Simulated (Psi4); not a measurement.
# B3LYP/6-31G(d) (spherical functions) run of SiHF3 (SMILES F[SiH](F)F)

Aim: the vertical ionisation energy of SiHF3 at B3LYP/6-31G* (spherical functions), from 2 runs. 

Program for the calculation: Psi4 1.11.

3 further runs of the same task are left out: 3 set aside as unsound or not needed.

## Step 1: The molecule

SiHF3 has 5 atoms, charge 0, and is taken as a singlet. As SMILES, `F[SiH](F)F`. The shape is that of a PBE0-D4/def2-TZVP optimisation.

Bond lengths: F1–Si2 1.573 Å, Si2–F3 1.573 Å, Si2–F4 1.573 Å, Si2–H5 1.461 Å. Angles: F1–Si2–F3 108.3°, F1–Si2–F4 108.3°, F3–Si2–F4 108.3°, F1–Si2–H5 110.7°, F3–Si2–H5 110.7°, F4–Si2–H5 110.7°.

## Step 2: A single-point energy at B3LYP/6-31G(d) (spherical functions)

Contents of job.inp:

```
memory 1.6 GB

molecule mol {
  F     -0.447100    -0.082200     1.491300
  Si     0.040700     0.001700    -0.001800
  F     -0.597100     1.281400    -0.657200
  F     -0.495900    -1.263300    -0.767200
  H      1.499400     0.062400    -0.065100
  symmetry c1
  no_reorient
  no_com
}

set reference rks
set puream true
set e_convergence 1e-09
set d_convergence 1e-08
set scf_type pk
set dft_radial_points 99
set dft_spherical_points 590

E, wfn = energy("b3lyp/6-31G*", return_wfn=True)
oeprop(wfn, "WIBERG_LOWDIN_INDICES", "MULLIKEN_CHARGES", "DIPOLE", title="B3LYP")
```

The run is started by

```
$ psi4 job.inp job.out -n 1
```

job.out:

```text
[...]
  Running in c1 symmetry.
[...]
  Nuclear repulsion =  188.407850402666924
[...]
  Multiplicity = 1
[...]
  Nalpha       = 21
  Nbeta        = 21
[...]
    Number of basis functions: 62
[...]
   @RKS iter   1:  -589.69174891572129   -4.15037e-01   9.41640e-03 ADIIS/DIIS
[...]
   @RKS iter   9:  -589.79535475314299   -4.00178e-11   8.21336e-09 DIIS
[...]
    Orbital Energies [Eh]
    ---------------------
    Doubly Occupied:
       1A    -66.236962     2A    -24.709942     3A    -24.709907
       4A    -24.709885     5A     -5.384679     6A     -3.744680
       7A     -3.744679     8A     -3.741414     9A     -1.230404
      10A     -1.202566    11A     -1.202533    12A     -0.594129
      13A     -0.515883    14A     -0.515870    15A     -0.503774
      16A     -0.461848    17A     -0.461836    18A     -0.438775
      19A     -0.438753    20A     -0.421822    21A     -0.393689
[...]
  @RKS Final Energy:  -589.79535475314299
   => Energetics <=
    Nuclear Repulsion Energy =            188.4078504026669236
    One-Electron Energy =               -1195.1382577693791518
    Two-Electron Energy =                 459.6427916112971275
    DFT Exchange-Correlation Energy =     -42.7077389977279367
    Empirical Dispersion Energy =           0.0000000000000000
    VV10 Nonlocal Energy =                  0.0000000000000000
    Total Energy =                       -589.7953547531429876
[...]
 Multipole Moments:
 ------------------------------------------------------------------------------------
     Multipole            Electronic (a.u.)      Nuclear  (a.u.)        Total (a.u.)
 ------------------------------------------------------------------------------------
 L = 1.  Multiply by 2.5417464519 to convert [e a0] to [Debye]
 Dipole X            :         22.7777810          -22.2830836            0.4946974
 Dipole Y            :          0.9479027           -0.9272886            0.0206141
 Dipole Z            :         -0.9888480            0.9671618           -0.0216861
 Magnitude           :                                                    0.4956014
[...]
  Mulliken Charges: (a.u.)
   Center  Symbol    Alpha    Beta     Spin     Total
       1     F     4.68852  4.68852  0.00000 -0.37704
       2    SI     6.38632  6.38632  0.00000  1.22737
       3     F     4.68850  4.68850  0.00000 -0.37700
       4     F     4.68850  4.68850  0.00000 -0.37700
       5     H     0.54816  0.54816  0.00000 -0.09633
   Total alpha = 21.00000, Total beta = 21.00000, Total charge =  0.00000
  Wiberg Bond Indices using Orthogonal Lowdin Orbitals:
[...]
```

Wall time 6.9 s (1 thread of AMD EPYC 7R43 (Zen 3), shared host); peak memory 0.67 GiB.

## Step 3: The doublet cation: energy and forces at UB3LYP/6-31G(d) (spherical functions)

Contents of job.in:

```
memory 1.6 GB

molecule molecule1 {
  1 2
  F     -0.447100    -0.082200     1.491300
  Si     0.040700     0.001700    -0.001800
  F     -0.597100     1.281400    -0.657200
  F     -0.495900    -1.263300    -0.767200
  H      1.499400     0.062400    -0.065100
  symmetry c1
  no_reorient
  no_com
}

set basis 6-31G*
set reference uks
set puream true
set e_convergence 1e-09
set d_convergence 1e-08
set scf_type pk
set dft_radial_points 99
set dft_spherical_points 590
set maxiter 100

gradient('b3lyp')
```

The run is started by

```
$ psi4 job.in job.out -n 1
```

job.out:

```text
[...]
  Running in c1 symmetry.
[...]
  Nuclear repulsion =  188.407850402666924
[...]
  Multiplicity = 2
[...]
  Nalpha       = 21
  Nbeta        = 20
[...]
    Number of basis functions: 62
[...]
   @UKS iter   1:  -589.17769266657626    9.90189e-02   8.45766e-03 ADIIS/DIIS
[...]
   @UKS iter  13:  -589.28607541277643   -1.47793e-12   3.98960e-09 DIIS
[...]
   @S^2 Observed:                7.563457025E-01
[...]
    Orbital Energies [Eh]
    ---------------------
    Alpha Occupied:
       1A    -66.556539     2A    -25.014728     3A    -25.014689
       4A    -25.014676     5A     -5.704183     6A     -4.064322
       7A     -4.062689     8A     -4.062689     9A     -1.524812
      10A     -1.497127    11A     -1.497120    12A     -0.905615
      13A     -0.814858    14A     -0.804063    15A     -0.804058
      16A     -0.749621    17A     -0.749616    18A     -0.738678
      19A     -0.726901    20A     -0.726898    21A     -0.705132
    Alpha Virtual:
      22A     -0.225542    23A     -0.207912    24A     -0.207902
      25A     -0.125901    26A     -0.080256    27A      0.045305
[...]
  @UKS Final Energy:  -589.28607541277643
   => Energetics <=
    Nuclear Repulsion Energy =            188.4078504026669236
    One-Electron Energy =               -1182.6000092180102001
    Two-Electron Energy =                 447.2523486086841444
    DFT Exchange-Correlation Energy =     -42.3462652061173443
    Empirical Dispersion Energy =           0.0000000000000000
    VV10 Nonlocal Energy =                  0.0000000000000000
    Total Energy =                       -589.2860754127764267
[...]
 Multipole Moments:
 ------------------------------------------------------------------------------------
     Multipole            Electronic (a.u.)      Nuclear  (a.u.)        Total (a.u.)
 ------------------------------------------------------------------------------------
 L = 1.  Multiply by 2.5417464519 to convert [e a0] to [Debye]
 Dipole X            :         23.2847968          -22.2830836            1.0017132
 Dipole Y            :          0.9689505           -0.9272886            0.0416619
 Dipole Z            :         -1.0106219            0.9671618           -0.0434601
 Magnitude           :                                                    1.0035208
[...]
  -Total Gradient:
     Atom            X                  Y                   Z
    ------   -----------------  -----------------  -----------------
       1       -0.015393284604    -0.000034567581    -0.013300061125
       2        0.092215811563     0.003842010001    -0.004058373319
       3       -0.013886528404    -0.013021991607     0.007130122829
       4       -0.014870057420     0.011212692539     0.008197009022
       5       -0.048108673842    -0.002001293214     0.002082510420
[...]
```

Run time: 17 s. Hardware: 1 thread of AMD EPYC 7R43 (Zen 3), shared host; peak memory 0.67 GiB.

## Step 4: Outcome

Level: B3LYP/6-31G* (spherical functions).

| quantity | value |
| --- | --- |
| singlet SiHF3: total energy | -589.79535 Eh |
| singlet SiHF3: dipole moment | 1.26 D |
| singlet SiHF3: HOMO energy | -10.71 eV |
| singlet SiHF3: LUMO energy | 1.46 eV |
| singlet SiHF3: HOMO–LUMO gap | 12.17 eV |
| doublet cation: total energy | -589.28608 Eh |
| doublet cation: HOMO energy (highest over α and β) | -19.02 eV |
| doublet cation: LUMO energy (lowest over α and β) | -16.93 eV |
| doublet cation: ⟨S²⟩ | 0.756 |
| doublet cation: largest force on an atom | 4.751 eV/Å |
| vertical ionisation energy (to the doublet cation) | 13.858 eV |

Removing an electron at fixed nuclei costs 13.86 eV (1337 kJ/mol). The negative HOMO energy of the first species, 10.71 eV, lies 3.15 eV below that difference. Mulliken charges (singlet SiHF3) run from -0.38 on F1 to +1.23 on Si2; they depend strongly on the basis.
